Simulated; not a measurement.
# Li3Dy: what a guessed cell relaxes into, part 2 of 2

Where does this trial cell of Li3Dy go when cell and atoms are let free?

DFT PBE, scalar-relativistic, plane waves, PAW; 4f electrons in the core of a trivalent norm-conserving potential.

**4. Full relaxation**

The end of the coarse run is made exact in the group found at a tolerance of 0.06 Å and reduced to its primitive cell.

Contents of input.yaml:

```yaml
crystal:
  lattice:
    - [6.1468379264, 0.0, 0.0]
    - [0.0, 6.1468379264, 0.0]
    - [0.0, 0.0, 6.1468379264]
  atoms:
    - { symbol: Li, position: [0.5, 0.0, 0.0] }
    - { symbol: Li, position: [0.0, 0.5, 0.0] }
    - { symbol: Li, position: [0.0, 0.0, 0.5] }
    - { symbol: Dy, position: [0.0, 0.0, 0.0] }
basis:
  ecutwfc: 630
kpoints:
  mp_grid: { grid: [8, 8, 8] }
hamiltonian:
  xc: pbe
  pseudopotentials:
    kind: paw
    paw: { Dy: "pseudopotentials/pbe/nc/lanthanide_3plus/Dy.nc.paw" }
scf:
  occupations: { method: gaussian, width: 0.1 }
output:
  forces: true
  stress: true
  eigenvalues: true
  write_density: true
  write_potential: true
  elf: true
  volumetric_format: npy
relax:
  adjacent_minimum: "off"
  f_tol: 0.01
  max_steps: 80
  cell: { stress_tol: 0.05 }
```

Run with:

```
$ dft run input.yaml --threads 1 --pin off --max-ram 2560MiB --backend cpu --events-out ev --progress --plain --runs-dir out
```

What it wrote:

```text
Warning: RAYON_NUM_THREADS=1 ignored (pool sized by the plan → 1); use --threads N
Dy: read from a norm-conserving record beside PAW files; such a site has no one-centre terms, and under a hybrid no exact exchange with its core (scaled_semilocal), whatever hamiltonian.pseudopotentials.frozen_core_exchange says
[... 9 set-up lines as earlier in the session ...]
Crystal: 4 atoms, lattice volume = 232.250 Å³
Basis set: ecut = 630 eV, 8385 PW (Γ), exchange–correlation on 108×108×108 points (8 copies of the dense FFT grid, shifted against one another)
Bands: 14, of which v1, the nominal top of the filled ones, is band 10 counted from 1 (9 counted from 0)
[... 1 set-up line as earlier in the session ...]
Space group: Pm-3m (ITA 221), of the structure as read, at distance tolerance 6.1e-5 Å
k-points: 35 of 512
[... 7 set-up lines as earlier in the session ...]
SCF iter   1: F=—  HF=-1789.757661 eV  |F-HF|=—  |Δ(HF+E_count)|=         —  Δρ=5.94e-3  dr2=1.53e-1  ethr=3.10e-3  ⟨swp⟩=6.6  Hψ=3229  notcnv=0
preconditioner: auto → LDOS  [metal: Δε(μ)=0.002 eV  Ē_g=1.334 eV  σ=0.100 eV  W_gap=0.01  n_scr=26 (ndim 8)  ℏωp=6.0 eV  f_vac=0.067  D(μ)=10.19/eV (n_scr^D=80)  β→1.0]
SCF iter   2: F=—  HF=-1789.733873 eV  |F-HF|=—  |Δ(HF+E_count)|=   2.38e-2  Δρ=4.19e-3  dr2=4.42e-2  ethr=7.65e-4  ⟨swp⟩=2.4  Hψ=1021  notcnv=0
SCF iter   3: F=—  HF=-1789.743915 eV  |F-HF|=—  |Δ(HF+E_count)|=   1.00e-2  Δρ=2.60e-3  dr2=1.38e-2  ethr=2.21e-4  ⟨swp⟩=2.8  Hψ=791  notcnv=0
SCF iter   4: F=—  HF=-1789.742558 eV  |F-HF|=—  |Δ(HF+E_count)|=   1.36e-3  Δρ=9.94e-4  dr2=1.57e-3  ethr=6.88e-5  ⟨swp⟩=2.7  Hψ=903  notcnv=0
SCF iter   5: F=—  HF=-1789.743008 eV  |F-HF|=—  |Δ(HF+E_count)|=   4.50e-4  Δρ=3.70e-4  dr2=3.10e-4  ethr=7.84e-6  ⟨swp⟩=2.8  Hψ=946  notcnv=0
SCF iter   6: F=—  HF=-1789.743165 eV  |F-HF|=—  |Δ(HF+E_count)|=   1.57e-4  Δρ=1.43e-4  dr2=6.11e-5  ethr=1.55e-6  ⟨swp⟩=3.0  Hψ=928  notcnv=0
SCF iter   7: F=—  HF=-1789.743230 eV  |F-HF|=—  |Δ(HF+E_count)|=   6.47e-5  Δρ=2.34e-5  dr2=2.52e-6  ethr=3.06e-7  ⟨swp⟩=3.0  Hψ=928  notcnv=0
SCF iter   8: F=-1789.743232 eV  HF=-1789.743231 eV  |F-HF|=1.33e-7  |Δ(HF+E_count)|=   1.27e-6  Δρ=5.17e-6  dr2=6.94e-8  ethr=5.00e-10  ⟨swp⟩=13.7  Hψ=4880  notcnv=0
SCF 1 converged in 8 iterations: F = -1789.743232 eV  dr2 = 6.94e-8
relax step   1: F+E_penalty+E_count = -1789.74323152 eV  Δ(F+E_penalty+E_count) = +0.000e0 eV  max|allowed force component| = 1.538e-29 eV/Å  Δτ_max = 0.0000 Å  P = +0.421 GPa  Ω = 232.250 Å³  (8 SCF iters, dr2 threshold 1.00e-7 eV, accepted)
Crystal: 4 atoms, lattice volume = 239.251 Å³
Basis set: ecut = 630 eV, 8601 PW (Γ), exchange–correlation on 108×108×108 points (8 copies of the dense FFT grid, shifted against one another)
[... 2 set-up lines as earlier in the session ...]
iter 1 solved again at ethr=4.15e-6 eV; its pass at ethr=3.10e-3 eV (dr2=8.30e-4 eV) is discarded
SCF iter   1: F=—  HF=-1789.758688 eV  |F-HF|=—  |Δ(HF+E_count)|=         —  Δρ=3.33e-4  dr2=4.62e-4  ethr=4.15e-6  ⟨swp⟩=3.1  Hψ=4101  notcnv=0
preconditioner: auto → LDOS  [metal: Δε(μ)=0.020 eV  Ē_g=1.307 eV  σ=0.100 eV  W_gap=0.11  n_scr=26 (ndim 8)  ℏωp=5.9 eV  f_vac=0.090  D(μ)=11.46/eV (n_scr^D=92)  β→1.0]
SCF iter   2: F=—  HF=-1789.758626 eV  |F-HF|=—  |Δ(HF+E_count)|=   6.26e-5  Δρ=1.87e-4  dr2=8.61e-5  ethr=2.31e-6  ⟨swp⟩=2.1  Hψ=585  notcnv=0
SCF iter   3: F=—  HF=-1789.758722 eV  |F-HF|=—  |Δ(HF+E_count)|=   9.60e-5  Δρ=1.16e-4  dr2=2.64e-5  ethr=4.31e-7  ⟨swp⟩=2.4  Hψ=716  notcnv=0
SCF iter   4: F=—  HF=-1789.758725 eV  |F-HF|=—  |Δ(HF+E_count)|=   3.11e-6  Δρ=4.59e-5  dr2=4.82e-6  ethr=1.32e-7  ⟨swp⟩=2.6  Hψ=859  notcnv=0
SCF iter   5: F=—  HF=-1789.758725 eV  |F-HF|=—  |Δ(HF+E_count)|=   3.57e-7  Δρ=2.03e-5  dr2=8.67e-7  ethr=2.41e-8  ⟨swp⟩=2.9  Hψ=816  notcnv=0
SCF iter   6: F=-1789.758725 eV  HF=-1789.758725 eV  |F-HF|=4.84e-8  |Δ(HF+E_count)|=   2.00e-7  Δρ=5.32e-6  dr2=1.27e-7  ethr=2.00e-9  ⟨swp⟩=15.1  Hψ=4561  notcnv=0
SCF 2 converged in 6 iterations: F = -1789.758725 eV  dr2 = 1.27e-7
relax step   2: F+E_penalty+E_count = -1789.75872514 eV  Δ(F+E_penalty+E_count) = -1.549e-2 eV  max|allowed force component| = 2.424e-30 eV/Å  Δτ_max = 0.0000 Å  P = +0.316 GPa  Ω = 239.251 Å³  energy of the carried Pulay correction = -5.814e-4 eV  (6 SCF iters, dr2 threshold 4.00e-7 eV, accepted)
Crystal: 4 atoms, lattice volume = 262.944 Å³
Basis set: ecut = 630 eV, 9435 PW (Γ), exchange–correlation on 108×108×108 points (8 copies of the dense FFT grid, shifted against one another)
iter 1 solved again at ethr=2.43e-5 eV; its pass at ethr=3.10e-3 eV (dr2=4.87e-3 eV) is discarded
SCF iter   1: F=—  HF=-1789.779969 eV  |F-HF|=—  |Δ(HF+E_count)|=         —  Δρ=9.11e-4  dr2=4.57e-3  ethr=2.43e-5  ⟨swp⟩=2.6  Hψ=4374  notcnv=0
preconditioner: auto → LDOS  [metal: Δε(μ)=0.020 eV  Ē_g=1.294 eV  σ=0.100 eV  W_gap=0.11  n_scr=26 (ndim 8)  ℏωp=5.6 eV  f_vac=0.110  D(μ)=10.47/eV (n_scr^D=80)  β→1.0]
SCF iter   2: F=—  HF=-1789.779314 eV  |F-HF|=—  |Δ(HF+E_count)|=   6.55e-4  Δρ=5.14e-4  dr2=8.20e-4  ethr=2.29e-5  ⟨swp⟩=1.9  Hψ=551  notcnv=0
SCF iter   3: F=—  HF=-1789.779585 eV  |F-HF|=—  |Δ(HF+E_count)|=   2.71e-4  Δρ=3.39e-4  dr2=2.63e-4  ethr=4.10e-6  ⟨swp⟩=2.1  Hψ=631  notcnv=0
SCF iter   4: F=—  HF=-1789.779608 eV  |F-HF|=—  |Δ(HF+E_count)|=   2.27e-5  Δρ=1.22e-4  dr2=4.22e-5  ethr=1.32e-6  ⟨swp⟩=2.5  Hψ=821  notcnv=0
SCF iter   5: F=—  HF=-1789.779663 eV  |F-HF|=—  |Δ(HF+E_count)|=   5.52e-5  Δρ=4.54e-5  dr2=3.85e-6  ethr=2.11e-7  ⟨swp⟩=3.1  Hψ=792  notcnv=0
SCF iter   6: F=—  HF=-1789.779665 eV  |F-HF|=—  |Δ(HF+E_count)|=   2.30e-6  Δρ=1.05e-5  dr2=5.90e-7  ethr=1.92e-8  ⟨swp⟩=2.6  Hψ=855  notcnv=0
SCF iter   7: F=-1789.779665 eV  HF=-1789.779665 eV  |F-HF|=1.56e-8  |Δ(HF+E_count)|=   1.71e-7  Δρ=1.87e-6  dr2=1.89e-8  ethr=1.25e-9  ⟨swp⟩=15.1  Hψ=4565  notcnv=0
SCF 3 converged in 7 iterations: F = -1789.779665 eV  dr2 = 1.89e-8
relax step   3: F+E_penalty+E_count = -1789.77966526 eV  Δ(F+E_penalty+E_count) = -2.094e-2 eV  max|allowed force component| = 5.181e-30 eV/Å  Δτ_max = 0.0000 Å  P = +0.001 GPa  Ω = 262.944 Å³  energy of the carried Pulay correction = -2.428e-3 eV  (7 SCF iters, dr2 threshold 2.49e-7 eV, accepted)
Initial wavefunctions: pseudopotential atomic-orbital guess (no wavefunctions were taken with the density)
iter 1 solved again at ethr=4.94e-7 eV; its pass at ethr=3.10e-3 eV (dr2=9.87e-5 eV) is discarded
SCF iter   1: F=—  HF=-1789.784528 eV  |F-HF|=—  |Δ(HF+E_count)|=         —  Δρ=1.82e-4  dr2=8.24e-6  ethr=4.94e-7  ⟨swp⟩=4.4  Hψ=5048  notcnv=0
preconditioner: auto → LDOS  [metal: Δε(μ)=0.027 eV  Ē_g=1.287 eV  σ=0.100 eV  W_gap=0.15  n_scr=26 (ndim 8)  ℏωp=5.6 eV  f_vac=0.111  D(μ)=10.69/eV (n_scr^D=80)  β→1.0]
SCF iter   2: F=—  HF=-1789.785360 eV  |F-HF|=—  |Δ(HF+E_count)|=   8.32e-4  Δρ=1.38e-5  dr2=4.95e-7  ethr=4.12e-8  ⟨swp⟩=2.9  Hψ=876  notcnv=0
SCF iter   3: F=—  HF=-1789.785414 eV  |F-HF|=—  |Δ(HF+E_count)|=   5.36e-5  Δρ=2.86e-6  dr2=6.77e-8  ethr=2.48e-9  ⟨swp⟩=2.9  Hψ=827  notcnv=0
SCF iter   4: F=—  HF=-1789.785414 eV  |F-HF|=—  |Δ(HF+E_count)|=   3.90e-8  Δρ=1.35e-6  dr2=1.05e-8  ethr=3.39e-10  ⟨swp⟩=2.6  Hψ=726  notcnv=0
SCF iter   5: F=—  HF=-1789.785414 eV  |F-HF|=—  |Δ(HF+E_count)|=   3.92e-9  Δρ=7.92e-7  dr2=1.97e-9  ethr=5.24e-11  ⟨swp⟩=2.9  Hψ=724  notcnv=0
SCF iter   6: F=—  HF=-1789.785414 eV  |F-HF|=—  |Δ(HF+E_count)|=  2.90e-10  Δρ=4.95e-7  dr2=8.04e-10  ethr=9.84e-12  ⟨swp⟩=2.7  Hψ=740  notcnv=0
SCF iter   7: F=—  HF=-1789.785414 eV  |F-HF|=—  |Δ(HF+E_count)|=  3.18e-11  Δρ=1.63e-7  dr2=5.17e-11  ethr=4.02e-12  ⟨swp⟩=2.8  Hψ=869  notcnv=0
SCF iter   8: F=-1789.785414 eV  HF=-1789.785414 eV  |F-HF|=5.00e-12  |Δ(HF+E_count)|=  5.05e-11  Δρ=4.75e-8  dr2=4.60e-12  ethr=1.00e-12  ⟨swp⟩=9.6  Hψ=3187  notcnv=0
SCF 4 converged in 8 iterations: F = -1789.785414 eV  dr2 = 4.60e-12
relax step   4: F+E_penalty+E_count = -1789.78541355 eV  Δ(F+E_penalty+E_count) = -5.748e-3 eV  max|allowed force component| = 2.703e-30 eV/Å  Δτ_max = 0.0000 Å  P = +0.041 GPa  Ω = 262.944 Å³  stress off target by 4.06e-2 GPa  SCF on the basis re-selected at this cell (its energy is not comparable with the rows above)  (8 SCF iters)
basis re-selected at this cell: Δ(F+E_penalty+E_count) = -5.748e-3 eV, ΔP = +0.039 GPa vs the last step (what re-selecting the basis moved, of the pressure what is left beyond the Pulay correction that the steps carried, after the strain that the cell walked since its last selection, with what the two solves' SCF thresholds leave and, on support functions, any second-order correction that the steps lacked; it is no measure of the basis error at this ecutwfc). This SCF's stress stands 4.06e-2 GPa from its target on what of the cell is left free (relax.cell.stress_tol is 5.00e-2 GPa) and its largest allowed force component is 2.70e-30 eV/Å (relax.f_tol is 1.00e-2 eV/Å): within both
WARN: The input density's exchange-correlation potential varies sharply where the density is thin. Do not read a vacuum level from v_tot or v_xc, or from such a field of the output density. On a cell that repeats whose density bears no net charge and no dipole along the vacuum's axis use v_es (v_loc + v_h of the components); under efield.dipole_correction with no amplitude use v_es + v_field, which holds any external_charges[].barrier, or the levels of the report's work_function block, which leave it out; under a non-zero efield.amplitude the vacuum is tilted and has no level; on a cell that repeats and bears such a dipole with no correction it is tilted too, and efield.dipole_correction with no amplitude gives each side of its ramp a level where efield: is served; in a cell that repeats whose density bears a net charge (total_charge, or a fill off its count) it is curved and has none; of a slab under crystal.periodic whose density bears no net charge use v_es, which has a level on each side, short of where the two are joined; of another it falls or rises all the way out and has none; of a slab beside external_charges read slab_vacuum_level instead, which it has where they leave it neutral. The grid or the basis barely resolves most such structure, and the values can differ between equally converged runs; as a rule a tighter scf.convergence.dr2_threshold does not remove it. Where the density itself ripples (under the LDA too) a higher basis.ecutwfc lessens it. The files hold the spikes' plane waves up to the density's cutoff. Files: v_tot and the like, and their columns of v_z.tsv (output.write_potential); v_xc and the like, and their columns of v_comp_z.tsv (output.write_potential_components); where files of the output density stand in their place, no point of their own thin density is over the threshold below, and this is of outcome.potential() and, of a run that writes arrays (npy), the arrays of these names. Measured: with its Gaussian average of σ = 0.25 Å subtracted twice, the exchange-correlation potential is over 0.1 eV at 1 of the grid points where the equally averaged density (valence and model cores) is under 1e-3 e/Å³, and 0.187 eV at the most among them, at an averaged density of 9.7e-4 e/Å³. See output.write_potential in the manual, Limitations
SCF converged after 8 iterations
Free energy (F): -1789.785414 eV
Harris-Foulkes:  -1789.785414 eV  (|F-HF|=5.00e-12)
Internal energy: -1789.731970 eV  (E = F + TS)
E sigma→0 (E₀):  -1789.758692 eV
Entropy (-TS):   -0.053444 eV (-13.361 meV/atom)
Fermi energy:    -0.436129 eV
--- Per-component energies (eV) ---
  E_band       = -546.873070
  E_kinetic    = 344.332200
  E_local      = -1744.052150  (includes V_loc(G=0)·N_el)
  E_nonlocal   = -75.843444
  E_hartree    = 598.488138
  E_xc         = -321.130712
  E_vxc        = -230.653114  (∫ρ·V_xc dr)
  E_paw        = -62.908936  (= ΣΔE_a)
  E_vpaw       = -37.632720  (= ΣTr[D̂ρ^β])
  E_aug_tail   = -0.000127  (compensation charges beyond the density's cutoff)
  E_ewald      = -528.616938
  E_smearing   = -0.053444  (= −TS)
  E_closure    = 0.000000  (closes the sum)
  Σ components = -1789.785414   (vs F -1789.785414, Δ=0.00e0)
--- Forces (eV/Å), atoms counted from 1 ---
  atom   1  Li     0.00000000     0.00000000    -0.00000000
  atom   2  Li     0.00000000    -0.00000000     0.00000000
  atom   3  Li     0.00000000     0.00000000     0.00000000
  atom   4  Dy     0.00000000    -0.00000000    -0.00000000
  max |Σ_I F_I| component: 3.91e-30 eV/Å
--- Stress (GPa, compression-positive) ---
        0.040623       0.000000       0.000000
        0.000000       0.040623       0.000000
        0.000000       0.000000       0.040623
  P = ⅓ Tr σ = 0.0406 GPa (0.406 kbar)
--- Band table (eV; the first three rows and the last of 35) ---
  k-point 0: bands = ["-49.5938", "-47.9883", "-47.9883", "-47.9883", "-25.3140", "-25.3140", "-25.3140", "-3.0832", "-0.5478", "-0.5478", "0.3650", "0.3650", "0.3650", "0.5577"]
  k-point 1: bands = ["-49.5938", "-47.9883", "-47.9883", "-47.9883", "-25.3140", "-25.3140", "-25.3139", "-3.0475", "-0.5760", "-0.5375", "0.1640", "0.3175", "0.3175", "0.5606"]
  k-point 2: bands = ["-49.5938", "-47.9884", "-47.9883", "-47.9883", "-25.3140", "-25.3140", "-25.3138", "-2.9513", "-0.7069", "-0.5118", "-0.1399", "0.2367", "0.2367", "0.5676"]
  k-point 34: bands = ["-49.5937", "-47.9884", "-47.9884", "-47.9884", "-25.3136", "-25.3136", "-25.3136", "-2.2385", "-0.4078", "-0.4078", "-0.4078", "-0.2094", "-0.2094", "-0.2094"]
--- Relaxed structure (3 steps of the walk, 3 accepted, 1 SCFs on fresh bases) ---
  F+E_penalty+E_count = -1789.78541355 eV   max|allowed force component| = 2.703e-30 eV/Å   (the final SCF, on the basis selected at the relaxed cell)
  cell:  # Å, volume = 262.9440 Å³
    - [6.406503528358055, -3.0895126191211904e-33, -1.6691392851356043e-33]
    - [-4.116675256127716e-33, 6.406503528358055, 0.0]
    - [-1.283953296258157e-34, 0.0, 6.406503528358055]
  atoms:
    - { symbol: Li, position: [0.5, 1.1488416018093827e-34, -1.3055018199870818e-36] }
    - { symbol: Li, position: [-9.660713469800238e-35, 0.5, 3.916505460730643e-36] }
    - { symbol: Li, position: [-1.1749516382094923e-34, -1.0444014562138356e-35, 0.5] }
    - { symbol: Dy, position: [1.2271717110222498e-34, -4.1776058247736535e-35, 1.4360520022688523e-35] }
```

Wall time 86 s (1 thread of Intel Xeon at 2.70GHz, shared host); peak memory 0.65 GiB.

Step by step:

```csv
step,E - E(step 1) (eV/cell),largest force component (eV/Å),pressure (GPa),volume (Å³)
1,0.0000,0.0000,0.42,232.25
2,-0.0155,0.0000,0.32,239.25
3,-0.0364,0.0000,0.00,262.94
4,-0.0422,0.0000,0.04,262.94
```

Step 1 is the start. Step 4 repeats the geometry before it on a plane-wave basis chosen anew for that cell, so its energy need not be comparable with the rows above.

|  | before | after | change |
| --- | --- | --- | --- |
| a (Å) | 6.147 | 6.407 | +4.2 % |
| b (Å) | 6.147 | 6.407 | +4.2 % |
| c (Å) | 6.147 | 6.407 | +4.2 % |
| volume (Å³/atom) | 58.06 | 65.74 | +13.2 % |
| shortest distance (Å) | 3.073 | 3.203 | +4.2 % |
| space group (0.01 Å) | Pm-3m | Pm-3m | same |

Forces and stress were held to the start's 48 operations: a distortion of lower symmetry was not tested.

Density in a lattice plane of the grid's cell (edges 6.41 and 6.41 Å, at 0.000 of the third edge), which holds Li and Dy.

Ten even steps from '0' (0.01 e/Å³) to '9' (8.80 e/Å³):
```
222100000002420000000122
221000000000000000000012
000000000000000000000000
000000000000000000000000
000000000000000000000000
000000000000000000000000
000000000000000000000000
000000000000000000000000
420000000000000000000002
950000000000000000000005
420000000000000000000002
000000000000000000000000
000000000000000000000000
000000000000000000000000
000000000000000000000000
000000000000000000000000
000000000000000000000000
221000000000000000000012
222100000002420000000122
013100000015951000000131
```
Columns run along the first of these edges and rows up along the second, over one cell in 24 and 20 even steps from the bottom left corner. Atoms in the plane (fractional): Li at (0.50, 1.00), Li at (1.00, 0.50), Dy at (0.00, 0.00).

ELF in the same plane.

Values, 12 rows by 12 columns:
```
0.80 0.82 0.28 0.48 0.57 0.04 0.51 0.04 0.57 0.48 0.28 0.82
0.55 0.28 0.11 0.41 0.70 0.26 0.08 0.26 0.70 0.41 0.11 0.28
0.53 0.48 0.41 0.42 0.50 0.52 0.48 0.52 0.50 0.42 0.41 0.48
0.32 0.57 0.70 0.50 0.34 0.30 0.30 0.30 0.34 0.50 0.70 0.57
0.48 0.04 0.26 0.52 0.30 0.17 0.14 0.17 0.30 0.52 0.26 0.04
1.00 0.51 0.08 0.48 0.30 0.14 0.10 0.14 0.30 0.48 0.08 0.51
0.48 0.04 0.26 0.52 0.30 0.17 0.14 0.17 0.30 0.52 0.26 0.04
0.32 0.57 0.70 0.50 0.34 0.30 0.30 0.30 0.34 0.50 0.70 0.57
0.53 0.48 0.41 0.42 0.50 0.52 0.48 0.52 0.50 0.42 0.41 0.48
0.55 0.28 0.11 0.41 0.70 0.26 0.08 0.26 0.70 0.41 0.11 0.28
0.80 0.82 0.28 0.48 0.57 0.04 0.51 0.04 0.57 0.48 0.28 0.82
0.02 0.80 0.55 0.53 0.32 0.48 1.00 0.48 0.32 0.53 0.55 0.80
```
Columns run along the first of these edges and rows up along the second, over one cell in 12 and 12 even steps from the bottom left corner. Atoms in the plane (fractional): Li at (0.50, 1.00), Li at (1.00, 0.50), Dy at (0.00, 0.00).

Both are smooth fields of the valence electrons: close to the nuclei they are not physical.

Maxima of ELF outside the ion cores: 0.77 on the Li–Dy line, 1.3 Å from Li.

**5. Relaxation repeated from the relaxed cell**

Edit input.yaml of step 4 so:

```diff
@@ -2,5 +2,5 @@
   lattice:
-    - [6.1468379264, 0.0, 0.0]
-    - [0.0, 6.1468379264, 0.0]
-    - [0.0, 0.0, 6.1468379264]
+    - [6.4065035284, 0.0, 0.0]
+    - [0.0, 6.4065035284, 0.0]
+    - [0.0, 0.0, 6.4065035284]
   atoms:
@@ -25,6 +25,2 @@
   eigenvalues: true
-  write_density: true
-  write_potential: true
-  elf: true
-  volumetric_format: npy
 relax:
```

Run with:

```
$ dft run input.yaml --threads 1 --pin off --max-ram 2560MiB --backend cpu --events-out ev --progress --plain --runs-dir out
```

What it wrote (excerpt; [...] marks lines left out):

```text
Warning: RAYON_NUM_THREADS=1 ignored (pool sized by the plan → 1); use --threads N
Dy: read from a norm-conserving record beside PAW files; such a site has no one-centre terms, and under a hybrid no exact exchange with its core (scaled_semilocal), whatever hamiltonian.pseudopotentials.frozen_core_exchange says
[...]
[... 4 set-up lines as earlier in the session ...]
[...]
Crystal: 4 atoms, lattice volume = 262.944 Å³
Basis set: ecut = 630 eV, 9435 PW (Γ), exchange–correlation on 108×108×108 points (8 copies of the dense FFT grid, shifted against one another)
Bands: 14, of which v1, the nominal top of the filled ones, is band 10 counted from 1 (9 counted from 0)
[... 1 set-up line as earlier in the session ...]
[...]
--- Stress (GPa, compression-positive) ---
        0.040624      -0.000000       0.000000
       -0.000000       0.040624       0.000000
        0.000000       0.000000       0.040624
  P = ⅓ Tr σ = 0.0406 GPa (0.406 kbar)
--- Band table (eV; the first three rows and the last of 35) ---
  k-point 0: bands = ["-49.5938", "-47.9883", "-47.9883", "-47.9883", "-25.3139", "-25.3139", "-25.3139", "-3.0832", "-0.5478", "-0.5478", "0.3650", "0.3650", "0.3650", "0.5577", "0.5577", "0.5577", "2.2044", "3.4769"]
[...]
--- Relaxed structure (1 steps of the walk, 1 accepted, 1 SCFs on fresh bases) ---
  F+E_penalty+E_count = -1789.78541355 eV   max|allowed force component| = 4.322e-29 eV/Å   (the final SCF, on the basis selected at the relaxed cell)
  cell:  # Å, volume = 262.9440 Å³
    - [6.4065035284, 0.0, 0.0]
    - [0.0, 6.4065035284, 0.0]
    - [0.0, 0.0, 6.4065035284]
  atoms:
    - { symbol: Li, position: [0.5000000000000001, 0.0, 0.0] }
    - { symbol: Li, position: [0.0, 0.5000000000000001, 0.0] }
    - { symbol: Li, position: [0.0, 0.0, 0.5000000000000001] }
    - { symbol: Dy, position: [0.0, 0.0, 0.0] }
```

Run time: 56 s. Hardware: 1 thread of Intel Xeon at 2.70GHz, shared host; peak memory 0.68 GiB.

Step by step:

```csv
step,E - E(step 1) (eV/cell),largest force component (eV/Å),pressure (GPa),volume (Å³)
1,0.0000,0.0000,0.04,262.94
2,0.0000,0.0000,0.04,262.94
```

Step 1 is the start. Step 2 repeats the geometry before it on a plane-wave basis chosen anew for that cell, so its energy need not be comparable with the rows above.

|  | before | after | change |
| --- | --- | --- | --- |
| a (Å) | 6.407 | 6.407 | 0.0 % |
| b (Å) | 6.407 | 6.407 | 0.0 % |
| c (Å) | 6.407 | 6.407 | 0.0 % |
| volume (Å³/atom) | 65.74 | 65.74 | 0.0 % |
| shortest distance (Å) | 3.203 | 3.203 | 0.0 % |
| space group (0.01 Å) | Pm-3m | Pm-3m | same |

Forces and stress were held to the start's 48 operations: a distortion of lower symmetry was not tested.

**6. Results**

What follows sums up all 2 parts. Changes of volume or cell count from the first structure of part 1.

| quantity | value |
| --- | --- |
| symmetry at the end (tolerance 0.05 Å) | space group Pm-3m (No. 221) |
| conventional cell | a = 6.407 Å, b = 6.407 Å, c = 6.407 Å, α = 90.00°, β = 90.00°, γ = 90.00° |
| volume | 65.74 Å³/atom |
| energy over the elements | +1.36 eV/atom |
| gap on the mesh | none (metal) |

In words: The space group Pm-3m (No. 221) is kept, and the volume per atom grows by 290.4 % from the first guess. With a positive formation energy it can't be a ground state. No finished test with a distortion of lower symmetry is shown, so the end may be a saddle point. Spin-orbit coupling is left out for Dy. The lanthanide's 4f electrons sit in the core of its potential, so it is trivalent by construction and shows no f bands or moments.

